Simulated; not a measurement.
# Ga3B2As: from a guess to a relaxed structure, part 4 of 4

The task: take a trial cell of Ga3B2As to zero force and stress.

DFT PBE, scalar-relativistic, plane waves, PAW.

**5. Full relaxation**

The end of the coarse run is made exact in the group found at a tolerance of 0.06 Å and reduced to its primitive cell.

input.yaml reads:

```yaml
crystal:
  lattice:
    - [3.5489531573, 0.0, 0.0]
    - [0.0, 3.5489531573, 0.0]
    - [0.0, 0.0, 7.0132665603]
  atoms:
    - { symbol: Ga, position: [0.0, 0.5, 0.3709547574] }
    - { symbol: Ga, position: [0.5, 0.0, 0.6290452426] }
    - { symbol: Ga, position: [0.5, 0.5, 0.0] }
    - { symbol: B, position: [0.0, 0.5, 0.6936647727] }
    - { symbol: B, position: [0.5, 0.0, 0.3063352273] }
    - { symbol: As, position: [0.0, 0.0, 0.0] }
basis:
  ecutwfc: 420
kpoints:
  mp_grid: { grid: [10, 10, 6] }
hamiltonian:
  xc: pbe
scf:
  occupations: { method: gaussian, width: 0.1 }
output:
  forces: true
  stress: true
  eigenvalues: true
  write_density: true
  write_potential: true
  elf: true
  volumetric_format: npy
relax:
  adjacent_minimum: "off"
  f_tol: 0.01
  max_steps: 80
  cell: { stress_tol: 0.05 }
```

Command:

```
$ dft run input.yaml --threads 1 --pin off --max-ram 2560MiB --backend cpu --events-out ev --progress --plain --runs-dir out
```

The log of the run:

```text
Warning: RAYON_NUM_THREADS=1 ignored (pool sized by the plan → 1); use --threads N
Engine: dft, x86_64-unknown-linux-gnu
Pseudopotentials: kind: paw
Pseudopotential: Ga, paw, valence charge 13, recommended cutoff 420 eV (normal), Ga.paw
Pseudopotential: B, paw, valence charge 3, recommended cutoff 420 eV (normal), B.paw
Pseudopotential: As, paw, valence charge 15, recommended cutoff 420 eV (normal), As.paw
Functional definition: PBE
  parameter kappa = 0.804
  parameter beta = 0.06672455060314922
  exchange = pbe_x(kappa = kappa, mu = beta*pi^2/3)
  correlation = pbe_c(beta = beta)
Crystal: 6 atoms, lattice volume = 88.333 Å³
Basis set: ecut = 420 eV, 1715 PW (Γ), exchange–correlation on 48×48×96 points (8 copies of the dense FFT grid, shifted against one another)
Bands: 36, of which v1, the nominal top of the filled ones, is band 30 counted from 1 (29 counted from 0)
Symmetry: 8 space group operations
Space group: P-4m2 (ITA 115), of the structure as read, at distance tolerance 4.5e-5 Å
k-points: 84 of 600 (time reversal used)
Non-local potential: Ga, projectors of the file, l = 0: 2, l = 1: 2, l = 2: 3, l = 3: 1
Non-local potential: B, projectors of the file, l = 0: 2, l = 1: 2, l = 2: 1
Non-local potential: As, projectors of the file, l = 0: 2, l = 1: 2, l = 2: 3, l = 3: 1
PAW form: soft (Blöchl's): semilocal exchange-correlation on the pseudo side does not see the compensation charge
PAW one-centre angular grid: Ga, 590 points (default); XC on 64 Gauss nodes
PAW one-centre angular grid: B, 110 points (default); XC on 64 Gauss nodes
PAW one-centre angular grid: As, 590 points (default); XC on 64 Gauss nodes
Initial density: superposition of atomic densities (neutral atoms: chi_scale 0, normalization atom), corrected by the library's trained network
Initial wavefunctions: pseudopotential atomic-orbital guess
Functional: x = pbe(κ = 0.804, μ = 0.2195149727645171), c = pbe(β = 0.06672455060314922)
SCF iter   1: F=—  HF=-16511.789494 eV  |F-HF|=—  |Δ(HF+E_count)|=         —  Δρ=2.45e-3  dr2=4.68e-3  ethr=1.77e-3  ⟨swp⟩=5.5  Hψ=11915  notcnv=0
preconditioner: auto → Kerker (q_TF=auto, 2.558 Å⁻¹)  [metal: Δε(μ)=0.027 eV  Ē_g=13.382 eV  σ=0.100 eV  W_gap=0.15  n_scr=28 (ndim 8)  ℏωp=27.9 eV  f_vac=0.000  D(μ)=2.62/eV (n_scr^D=16)]
SCF iter   2: F=—  HF=-16511.788135 eV  |F-HF|=—  |Δ(HF+E_count)|=   1.36e-3  Δρ=1.38e-3  dr2=1.56e-3  ethr=7.80e-6  ⟨swp⟩=1.6  Hψ=4025  notcnv=0
SCF iter   3: F=—  HF=-16511.788331 eV  |F-HF|=—  |Δ(HF+E_count)|=   1.96e-4  Δρ=5.83e-4  dr2=2.24e-4  ethr=2.60e-6  ⟨swp⟩=2.0  Hψ=5475  notcnv=0
SCF iter   4: F=—  HF=-16511.788066 eV  |F-HF|=—  |Δ(HF+E_count)|=   2.65e-4  Δρ=1.47e-4  dr2=2.17e-5  ethr=3.74e-7  ⟨swp⟩=2.0  Hψ=5399  notcnv=0
SCF iter   5: F=—  HF=-16511.788057 eV  |F-HF|=—  |Δ(HF+E_count)|=   9.01e-6  Δρ=4.87e-5  dr2=1.91e-6  ethr=3.61e-8  ⟨swp⟩=2.0  Hψ=5469  notcnv=0
SCF iter   6: F=—  HF=-16511.788056 eV  |F-HF|=—  |Δ(HF+E_count)|=   1.14e-6  Δρ=3.29e-5  dr2=8.45e-7  ethr=3.19e-9  ⟨swp⟩=2.0  Hψ=5413  notcnv=0
SCF iter   7: F=-16511.788056 eV  HF=-16511.788056 eV  |F-HF|=4.43e-8  |Δ(HF+E_count)|=   5.92e-9  Δρ=7.89e-6  dr2=6.62e-8  ethr=1.67e-10  ⟨swp⟩=8.0  Hψ=19679  notcnv=0
SCF 1 converged in 7 iterations: F = -16511.788056 eV  dr2 = 6.62e-8
relax step   1: F+E_penalty+E_count = -16511.78805574 eV  Δ(F+E_penalty+E_count) = +0.000e0 eV  max|allowed force component| = 9.924e-2 eV/Å  Δτ_max = 0.0000 Å  P = -0.195 GPa  Ω = 88.333 Å³  (7 SCF iters, dr2 threshold 1.00e-7 eV, accepted)
Crystal: 6 atoms, lattice volume = 88.134 Å³
Basis set: ecut = 420 eV, 1707 PW (Γ), exchange–correlation on 48×48×96 points (8 copies of the dense FFT grid, shifted against one another)
Initial density: handed on by an earlier stage of this run
Initial wavefunctions: those handed on with the density
iter 1 solved again at ethr=1.47e-6 eV; its pass at ethr=3.10e-3 eV (dr2=8.81e-4 eV) is discarded
SCF iter   1: F=—  HF=-16511.790315 eV  |F-HF|=—  |Δ(HF+E_count)|=         —  Δρ=9.96e-4  dr2=9.29e-4  ethr=1.47e-6  ⟨swp⟩=2.0  Hψ=13909  notcnv=0
preconditioner: auto → Kerker (q_TF=auto, 2.559 Å⁻¹)  [metal: Δε(μ)=0.015 eV  Ē_g=13.395 eV  σ=0.100 eV  W_gap=0.09  n_scr=28 (ndim 8)  ℏωp=28.0 eV  f_vac=0.000  D(μ)=2.70/eV (n_scr^D=16)]
SCF iter   2: F=—  HF=-16511.790218 eV  |F-HF|=—  |Δ(HF+E_count)|=   9.70e-5  Δρ=5.57e-4  dr2=3.60e-4  ethr=1.47e-6  ⟨swp⟩=1.0  Hψ=3024  notcnv=0
SCF iter   3: F=—  HF=-16511.790154 eV  |F-HF|=—  |Δ(HF+E_count)|=   6.38e-5  Δρ=7.22e-5  dr2=1.08e-5  ethr=6.00e-7  ⟨swp⟩=2.0  Hψ=3376  notcnv=0
SCF iter   4: F=—  HF=-16511.790151 eV  |F-HF|=—  |Δ(HF+E_count)|=   3.34e-6  Δρ=4.47e-5  dr2=2.01e-6  ethr=1.81e-8  ⟨swp⟩=2.0  Hψ=5547  notcnv=0
SCF iter   5: F=-16511.790150 eV  HF=-16511.790150 eV  |F-HF|=6.12e-8  |Δ(HF+E_count)|=   7.59e-7  Δρ=1.53e-5  dr2=2.31e-7  ethr=1.00e-9  ⟨swp⟩=9.7  Hψ=26412  notcnv=0
SCF 2 converged in 5 iterations: F = -16511.790150 eV  dr2 = 2.31e-7
relax step   2: F+E_penalty+E_count = -16511.79014976 eV  Δ(F+E_penalty+E_count) = -2.094e-3 eV  max|allowed force component| = 6.499e-2 eV/Å  Δτ_max = 0.0123 Å  P = +0.012 GPa  Ω = 88.134 Å³  energy of the carried Pulay correction = +1.068e-4 eV  (5 SCF iters, dr2 threshold 6.00e-7 eV, accepted)
Crystal: 6 atoms, lattice volume = 88.302 Å³
iter 1 solved again at ethr=2.31e-6 eV; its pass at ethr=3.10e-3 eV (dr2=1.38e-3 eV) is discarded
SCF iter   1: F=—  HF=-16511.791313 eV  |F-HF|=—  |Δ(HF+E_count)|=         —  Δρ=9.27e-4  dr2=1.40e-3  ethr=2.31e-6  ⟨swp⟩=1.2  Hψ=11200  notcnv=0
preconditioner: auto → Kerker (q_TF=auto, 2.558 Å⁻¹)  [metal: Δε(μ)=0.023 eV  Ē_g=13.384 eV  σ=0.100 eV  W_gap=0.13  n_scr=28 (ndim 8)  ℏωp=27.9 eV  f_vac=0.000  D(μ)=2.79/eV (n_scr^D=16)]
SCF iter   2: F=—  HF=-16511.791114 eV  |F-HF|=—  |Δ(HF+E_count)|=   1.98e-4  Δρ=5.29e-4  dr2=5.64e-4  ethr=2.31e-6  ⟨swp⟩=1.0  Hψ=3024  notcnv=0
SCF iter   3: F=—  HF=-16511.791002 eV  |F-HF|=—  |Δ(HF+E_count)|=   1.12e-4  Δρ=1.11e-4  dr2=1.49e-5  ethr=9.40e-7  ⟨swp⟩=3.0  Hψ=4784  notcnv=0
SCF iter   4: F=—  HF=-16511.790991 eV  |F-HF|=—  |Δ(HF+E_count)|=   1.18e-5  Δρ=6.16e-5  dr2=3.94e-6  ethr=2.49e-8  ⟨swp⟩=2.0  Hψ=5442  notcnv=0
SCF iter   5: F=—  HF=-16511.790989 eV  |F-HF|=—  |Δ(HF+E_count)|=   1.32e-6  Δρ=2.32e-5  dr2=1.00e-6  ethr=6.56e-9  ⟨swp⟩=2.9  Hψ=5133  notcnv=0
SCF iter   6: F=-16511.790989 eV  HF=-16511.790989 eV  |F-HF|=2.43e-7  |Δ(HF+E_count)|=   2.83e-7  Δρ=1.00e-5  dr2=1.83e-7  ethr=4.40e-10  ⟨swp⟩=9.4  Hψ=22988  notcnv=0
SCF 3 converged in 6 iterations: F = -16511.790989 eV  dr2 = 1.83e-7
  Residual-converged pass: ⟨swp⟩=1.0  Hψ=3363  notcnv=0  max |occ|·‖R‖ = 7.1e-9 eV (tolerance 1.0e-8 eV)  dr2=1.83e-7  dr2_onsite=1.32e-7  max |Δocc| = 6.3e-11
relax step   3: F+E_penalty+E_count = -16511.79098880 eV  Δ(F+E_penalty+E_count) = -8.390e-4 eV  max|allowed force component| = 1.082e-2 eV/Å  Δτ_max = 0.0110 Å  P = -0.044 GPa  Ω = 88.302 Å³  energy of the carried Pulay correction = +1.665e-5 eV  (6 SCF iters, dr2 threshold 2.64e-7 eV, accepted)
Crystal: 6 atoms, lattice volume = 88.225 Å³
iter 1 solved again at ethr=3.89e-8 eV; its pass at ethr=3.10e-3 eV (dr2=2.33e-5 eV) is discarded
SCF iter   1: F=—  HF=-16511.791086 eV  |F-HF|=—  |Δ(HF+E_count)|=         —  Δρ=1.50e-4  dr2=2.32e-5  ethr=3.89e-8  ⟨swp⟩=2.1  Hψ=13632  notcnv=0
preconditioner: auto → Kerker (q_TF=auto, 2.558 Å⁻¹)  [metal: Δε(μ)=0.006 eV  Ē_g=13.386 eV  σ=0.100 eV  W_gap=0.03  n_scr=28 (ndim 8)  ℏωp=28.0 eV  f_vac=0.000  D(μ)=2.77/eV (n_scr^D=16)]
SCF iter   2: F=—  HF=-16511.791078 eV  |F-HF|=—  |Δ(HF+E_count)|=   8.15e-6  Δρ=8.09e-5  dr2=7.90e-6  ethr=3.86e-8  ⟨swp⟩=1.1  Hψ=3036  notcnv=0
SCF iter   3: F=—  HF=-16511.791073 eV  |F-HF|=—  |Δ(HF+E_count)|=   4.09e-6  Δρ=1.83e-5  dr2=3.68e-7  ethr=1.32e-8  ⟨swp⟩=2.5  Hψ=5195  notcnv=0
SCF iter   4: F=—  HF=-16511.791074 eV  |F-HF|=—  |Δ(HF+E_count)|=   1.65e-7  Δρ=9.50e-6  dr2=9.61e-8  ethr=6.13e-10  ⟨swp⟩=2.0  Hψ=5553  notcnv=0
SCF iter   5: F=—  HF=-16511.791074 eV  |F-HF|=—  |Δ(HF+E_count)|=   3.59e-8  Δρ=3.39e-6  dr2=1.98e-8  ethr=1.60e-10  ⟨swp⟩=2.1  Hψ=3878  notcnv=0
SCF iter   6: F=-16511.791074 eV  HF=-16511.791074 eV  |F-HF|=1.56e-9  |Δ(HF+E_count)|=   4.39e-9  Δρ=1.22e-6  dr2=2.07e-9  ethr=1.22e-11  ⟨swp⟩=6.6  Hψ=16303  notcnv=0
SCF 4 converged in 6 iterations: F = -16511.791074 eV  dr2 = 2.07e-9
relax step   4: F+E_penalty+E_count = -16511.79107357 eV  Δ(F+E_penalty+E_count) = -8.478e-5 eV  max|allowed force component| = 1.370e-3 eV/Å  Δτ_max = 0.0019 Å  P = +0.008 GPa  Ω = 88.225 Å³  energy of the carried Pulay correction = +5.776e-5 eV  (6 SCF iters, dr2 threshold 7.31e-9 eV, accepted)
Initial wavefunctions: pseudopotential atomic-orbital guess (no wavefunctions were taken with the density)
iter 1 solved again at ethr=9.81e-8 eV; its pass at ethr=3.10e-3 eV (dr2=5.88e-5 eV) is discarded
SCF iter   1: F=—  HF=-16511.791027 eV  |F-HF|=—  |Δ(HF+E_count)|=         —  Δρ=6.04e-6  dr2=6.52e-9  ethr=9.81e-8  ⟨swp⟩=2.5  Hψ=18079  notcnv=0
eigensolver tolerance schedule: the retry pair's looser diagonalisation over-reported the residual by 9021.99 of it (diagonalisation noise at 0.40 of the residual, at the tolerance the schedule requests for it); recorded, not acted on — ethr = c·dr2/N_el stays at c = 1.0e-1
preconditioner: auto → Kerker (q_TF=auto, 2.558 Å⁻¹)  [metal: Δε(μ)=0.005 eV  Ē_g=13.387 eV  σ=0.100 eV  W_gap=0.03  n_scr=28 (ndim 8)  ℏωp=28.0 eV  f_vac=0.000  D(μ)=2.77/eV (n_scr^D=16)]
SCF iter   2: F=—  HF=-16511.791023 eV  |F-HF|=—  |Δ(HF+E_count)|=   4.28e-6  Δρ=3.55e-6  dr2=3.10e-9  ethr=1.09e-11  ⟨swp⟩=2.6  Hψ=6067  notcnv=0
SCF iter   3: F=—  HF=-16511.791023 eV  |F-HF|=—  |Δ(HF+E_count)|=   7.18e-9  Δρ=8.73e-7  dr2=4.88e-10  ethr=5.17e-12  ⟨swp⟩=2.0  Hψ=5552  notcnv=0
SCF iter   4: F=—  HF=-16511.791023 eV  |F-HF|=—  |Δ(HF+E_count)|=  1.78e-10  Δρ=2.58e-7  dr2=1.34e-10  ethr=1.00e-12  ⟨swp⟩=2.0  Hψ=5501  notcnv=0
SCF iter   5: F=-16511.791023 eV  HF=-16511.791023 eV  |F-HF|=7.28e-12  |Δ(HF+E_count)|=  7.28e-12  Δρ=1.39e-7  dr2=1.73e-11  ethr=1.00e-12  ⟨swp⟩=5.1  Hψ=13571  notcnv=0
SCF 5 converged in 5 iterations: F = -16511.791023 eV  dr2 = 1.73e-11
relax step   5: F+E_penalty+E_count = -16511.79102305 eV  Δ(F+E_penalty+E_count) = +5.052e-5 eV  max|allowed force component| = 1.352e-3 eV/Å  Δτ_max = 0.0000 Å  P = +0.008 GPa  Ω = 88.225 Å³  stress off target by 2.51e-2 GPa  SCF on the basis re-selected at this cell (its energy is not comparable with the rows above)  (5 SCF iters)
basis re-selected at this cell: Δ(F+E_penalty+E_count) = +5.052e-5 eV, ΔP = +0.000 GPa vs the last step (what re-selecting the basis moved, of the pressure what is left beyond the Pulay correction that the steps carried, after the strain that the cell walked since its last selection, with what the two solves' SCF thresholds leave and, on support functions, any second-order correction that the steps lacked; it is no measure of the basis error at this ecutwfc). This SCF's stress stands 2.51e-2 GPa from its target on what of the cell is left free (relax.cell.stress_tol is 5.00e-2 GPa) and its largest allowed force component is 1.35e-3 eV/Å (relax.f_tol is 1.00e-2 eV/Å): within both
SCF converged after 5 iterations
Free energy (F): -16511.791023 eV
Harris-Foulkes:  -16511.791023 eV  (|F-HF|=7.28e-12)
Internal energy: -16511.777167 eV  (E = F + TS)
E sigma→0 (E₀):  -16511.784095 eV
Entropy (-TS):   -0.013857 eV (-2.309 meV/atom)
Fermi energy:    10.619215 eV
--- Per-component energies (eV) ---
  E_band       = -276.090451
  E_kinetic    = 529.726178
  E_local      = -7268.471368  (includes V_loc(G=0)·N_el)
  E_nonlocal   = 628.104591
  E_hartree    = 3579.515989
  E_xc         = -347.177431
  E_vxc        = -324.629244  (∫ρ·V_xc dr)
  E_paw        = -7954.384276  (= ΣΔE_a)
  E_vpaw       = -999.852080  (= ΣTr[D̂ρ^β])
  E_aug_tail   = -0.000345  (compensation charges beyond the density's cutoff)
  E_ewald      = -5679.090504
  E_smearing   = -0.013857  (= −TS)
  E_closure    = -0.000000  (closes the sum)
  Σ components = -16511.791023   (vs F -16511.791023, Δ=0.00e0)
--- Forces (eV/Å), atoms counted from 1 ---
  atom   1  Ga     0.00000000     0.00000000     0.00099953
  atom   2  Ga     0.00000000     0.00000000    -0.00099953
  atom   3  Ga     0.00000000     0.00000000     0.00000000
  atom   4  B      0.00000000     0.00000000     0.00135224
  atom   5  B      0.00000000     0.00000000    -0.00135224
  atom   6  As    -0.00000000    -0.00000000    -0.00000000
  max |Σ_I F_I| component: 1.53e-16 eV/Å
--- Stress (GPa, compression-positive) ---
        0.025038       0.000000      -0.000000
        0.000000       0.025038      -0.000000
       -0.000000      -0.000000      -0.025104
  P = ⅓ Tr σ = 0.0083 GPa (0.083 kbar)
--- Band table (eV; the first three rows and the last of 84) ---
  k-point 0: bands = ["-25.6971", "-25.6701", "-25.6701", "-25.6348", "-25.6266", "-4.7574", "-4.5856", "-4.5575", "-4.5027", "-4.5027", "-4.2307", "-4.1288", "-4.1000", "-4.1000", "-4.0860", "-4.0830", "-4.0445", "-4.0063", "-4.0063", "-3.9977", "-3.2177", "0.2792", "1.6119", "7.7137", "7.7137", "8.2071", "8.7399", "10.0151", "10.2479", "10.5919", "10.5919", "11.3145", "11.3145", "12.4324", "12.5831", "14.5100"]
  k-point 1: bands = ["-25.6971", "-25.6701", "-25.6701", "-25.6348", "-25.6266", "-4.7567", "-4.5852", "-4.5575", "-4.5027", "-4.5027", "-4.2321", "-4.1293", "-4.0987", "-4.0987", "-4.0861", "-4.0786", "-4.0439", "-4.0078", "-4.0078", "-3.9976", "-3.1982", "-0.0476", "2.1423", "7.3376", "7.7603", "7.7603", "8.9173", "9.6695", "10.2104", "10.2104", "11.2308", "11.7275", "11.7275", "11.8863", "13.1858", "14.6167"]
  k-point 2: bands = ["-25.6971", "-25.6701", "-25.6701", "-25.6348", "-25.6266", "-4.7553", "-4.5844", "-4.5575", "-4.5026", "-4.5026", "-4.2345", "-4.1305", "-4.0959", "-4.0959", "-4.0862", "-4.0700", "-4.0427", "-4.0107", "-4.0107", "-3.9975", "-3.1557", "-0.4604", "3.1689", "5.9666", "7.8686", "7.8686", "8.9972", "9.6149", "9.7508", "9.7508", "11.4080", "12.2485", "12.2485", "12.4086", "13.4219", "15.3537"]
  k-point 83: bands = ["-25.6935", "-25.6715", "-25.6715", "-25.6385", "-25.6173", "-4.8661", "-4.5370", "-4.5370", "-4.5134", "-4.4647", "-4.1869", "-4.1869", "-4.1458", "-4.1386", "-4.0535", "-4.0535", "-4.0255", "-4.0137", "-3.9937", "-3.9937", "0.3079", "3.6707", "3.6707", "4.5456", "4.5456", "4.8455", "5.4330", "5.8811", "9.3250", "9.5013", "9.5013", "10.2751", "10.2751", "10.2893", "10.6115", "13.1074"]
--- Relaxed structure (4 steps of the walk, 4 accepted, 1 SCFs on fresh bases) ---
  F+E_penalty+E_count = -16511.79102305 eV   max|allowed force component| = 1.352e-3 eV/Å   (the final SCF, on the basis selected at the relaxed cell)
  cell:  # Å, volume = 88.2249 Å³
    - [3.554557463452443, -9.208418381499813e-34, 8.96752153651675e-19]
    - [-9.208418381499813e-34, 3.554557463452443, 1.2277891175333083e-33]
    - [1.772117470512633e-18, 2.4262964258586037e-33, 6.9826441616335515]
  atoms:
    - { symbol: Ga, position: [3.0393493529582654e-20, 0.49999999999999994, 0.3704006291327918] }
    - { symbol: Ga, position: [0.49999999999999994, -9.858604994846707e-34, 0.6295993708672081] }
    - { symbol: Ga, position: [0.49999999999999994, 0.49999999999999994, -1.1852132788984756e-19] }
    - { symbol: B, position: [1.672643217533927e-19, 0.49999999999999994, 0.6906152420927749] }
    - { symbol: B, position: [0.49999999999999994, 1.1848415177292834e-33, 0.30938475790722497] }
    - { symbol: As, position: [-1.383822535973896e-33, -5.517200960418801e-34, -1.1852132788984756e-19] }
```

Wall time 2 min (1 thread of Intel Xeon at 2.70GHz, shared host); peak memory 0.52 GiB.

The steps of the relaxation:

```
step  E - E(step 1) (eV/cell)  largest force component (eV/Å)  pressure (GPa)  volume (Å³)
   1                   0.0000                          0.0992           -0.20        88.33
   2                  -0.0021                          0.0650            0.01        88.13
   3                  -0.0029                          0.0108           -0.04        88.30
   4                  -0.0030                          0.0014            0.01        88.22
   5                  -0.0030                          0.0014            0.01        88.22
```

Step 1 is the start. Step 5 repeats the geometry before it on a plane-wave basis chosen anew for that cell, so its energy need not be comparable with the rows above.

|  | before | after | change |
| --- | --- | --- | --- |
| a (Å) | 3.549 | 3.555 | +0.2 % |
| b (Å) | 3.549 | 3.555 | +0.2 % |
| c (Å) | 7.013 | 6.983 | -0.4 % |
| volume (Å³/atom) | 14.72 | 14.70 | -0.1 % |
| shortest distance (Å) | 2.263 | 2.236 | -1.2 % |
| space group (0.01 Å) | P-4m2 | P-4m2 | same |

Forces and stress were held to the start's 8 operations: a distortion of lower symmetry was not tested.

Density in a lattice plane of the grid's cell (edges 3.55 and 6.98 Å, at 0.000 of the third edge), which holds Ga and B and As.

Ten even steps from ' ' (0.07 e/Å³) to '@' (39.00 e/Å³):
```
--::                  ::
                        
                        
                        
                        
            ..          
          ==@@==        
          --%%--        
                        
                        
                        
                        
                        
                        
                        
                        
                        
                        
--::                  ::
%%==                  ==
```
Columns run along the first of these edges and rows up along the second, over one cell in 12 and 20 even steps from the bottom left corner. Atoms in the plane (fractional): Ga at (0.50, 0.63), B at (0.50, 0.31), As at (1.00, 1.00).

ELF in the same plane.

Ten even steps from ' ' (0.01) to '@' (0.76):
```
--==####++::..::++####==
**####**==::..::==**####
****++==::......::==++**
--::::::::::--::::::::::
....::--------------::..
..::------......------::
..::----..  ::  ..----::
....::--::      ::--::..
  ..::----::..::----::..
  ..::--==========--::..
  ..::++##%%@@%%##++::..
....==##@@@@@@@@@@##==..
..::++%%%%==..==%%%%++::
..::++%%##..  ..##%%++::
..::==%%@@**--**@@%%==::
------++%%@@@@@@%%++----
****++======++======++**
**####**==::..::==**####
--==####++::..::++####==
++--**%%**::..::**%%**--
```
Columns run along the first of these edges and rows up along the second, over one cell in 12 and 20 even steps from the bottom left corner. Atoms in the plane (fractional): Ga at (0.50, 0.63), B at (0.50, 0.31), As at (1.00, 1.00).

Both are smooth fields of the valence electrons: close to the nuclei they are not physical.

Outside the cores ELF peaks at 0.81 on the B–Ga line, 0.8 Å from B; 0.68 on the As–Ga line, 0.8 Å from As.

**6. Variant: chi_scale 0.0**

input.yaml reads:

```yaml
crystal:
  lattice:
    - [3.5545574635, 0.0, 0.0]
    - [0.0, 3.5545574635, 0.0]
    - [0.0, 0.0, 6.9826441616]
  atoms:
    - { symbol: Ga, position: [0.0, 0.5, 0.3704006291] }
    - { symbol: Ga, position: [0.5, 0.0, 0.6295993709] }
    - { symbol: Ga, position: [0.5, 0.5, 0.0] }
    - { symbol: B, position: [0.0, 0.5, 0.6906152421] }
    - { symbol: B, position: [0.5, 0.0, 0.3093847579] }
    - { symbol: As, position: [0.0, 0.0, 0.0] }
basis:
  ecutwfc: 420
kpoints:
  mp_grid: { grid: [10, 10, 6] }
hamiltonian:
  xc: pbe
scf:
  occupations: { method: gaussian, width: 0.1 }
  initial_density: { chi_scale: 0.0 }
output:
  forces: true
  eigenvalues: true
  stress: true
```

Command:

```
$ dft run input.yaml --threads 1 --pin off --max-ram 2560MiB --backend cpu --events-out ev --progress --plain --runs-dir out
```

The log of the run, cut to the lines that bear on the results:

```text
Warning: RAYON_NUM_THREADS=1 ignored (pool sized by the plan → 1); use --threads N
[...]
[... 5 set-up lines as earlier in the session ...]
[...]
Crystal: 6 atoms, lattice volume = 88.225 Å³
[...]
  atom   3  Ga    -0.00000000     0.00000000     0.00000000
  atom   4  B      0.00000000     0.00000000     0.00130132
  atom   5  B     -0.00000000     0.00000000    -0.00130132
  atom   6  As     0.00000000     0.00000000     0.00000000
[...]
--- Stress (GPa, compression-positive) ---
        0.025085       0.000000       0.000000
        0.000000       0.025085       0.000000
        0.000000       0.000000      -0.025119
  P = ⅓ Tr σ = 0.0084 GPa (0.084 kbar)
--- Band table (eV; the first three rows and the last of 84) ---
[...]
```

It took 26 s on 1 thread of Intel Xeon at 2.70GHz, shared host; peak memory 0.47 GiB.

```
    run     ending  energy change  pressure (GPa)  gap (eV)  force (eV/Å)  cycles   time
 step 5  converged              0             0.0      0.00          0.00       -  2 min
variant  converged   0.0 meV/atom             0.0      0.00          0.00      10   26 s
```

With the changed start the energy agrees within 0.5 meV/atom.

**7. What came out**

What follows sums up all 4 parts. Changes of volume or cell count from the first structure of part 1.

```
                              quantity                                                                      value
symmetry at the end (tolerance 0.05 Å)                                                space group P-4m2 (No. 115)
                     conventional cell  a = 3.555 Å, b = 3.555 Å, c = 6.983 Å, α = 90.00°, β = 90.00°, γ = 90.00°
                                volume                                                              14.70 Å³/atom
              energy over the elements                                                              +0.87 eV/atom
                       gap on the mesh                                                               none (metal)
```

What this shows: The space group P-4m2 (No. 115) is kept, and the volume per atom shrinks by 8.1 % from the first guess. With a positive formation energy it can't be a ground state. No finished test with a distortion of lower symmetry is shown, so the end may be a saddle point.
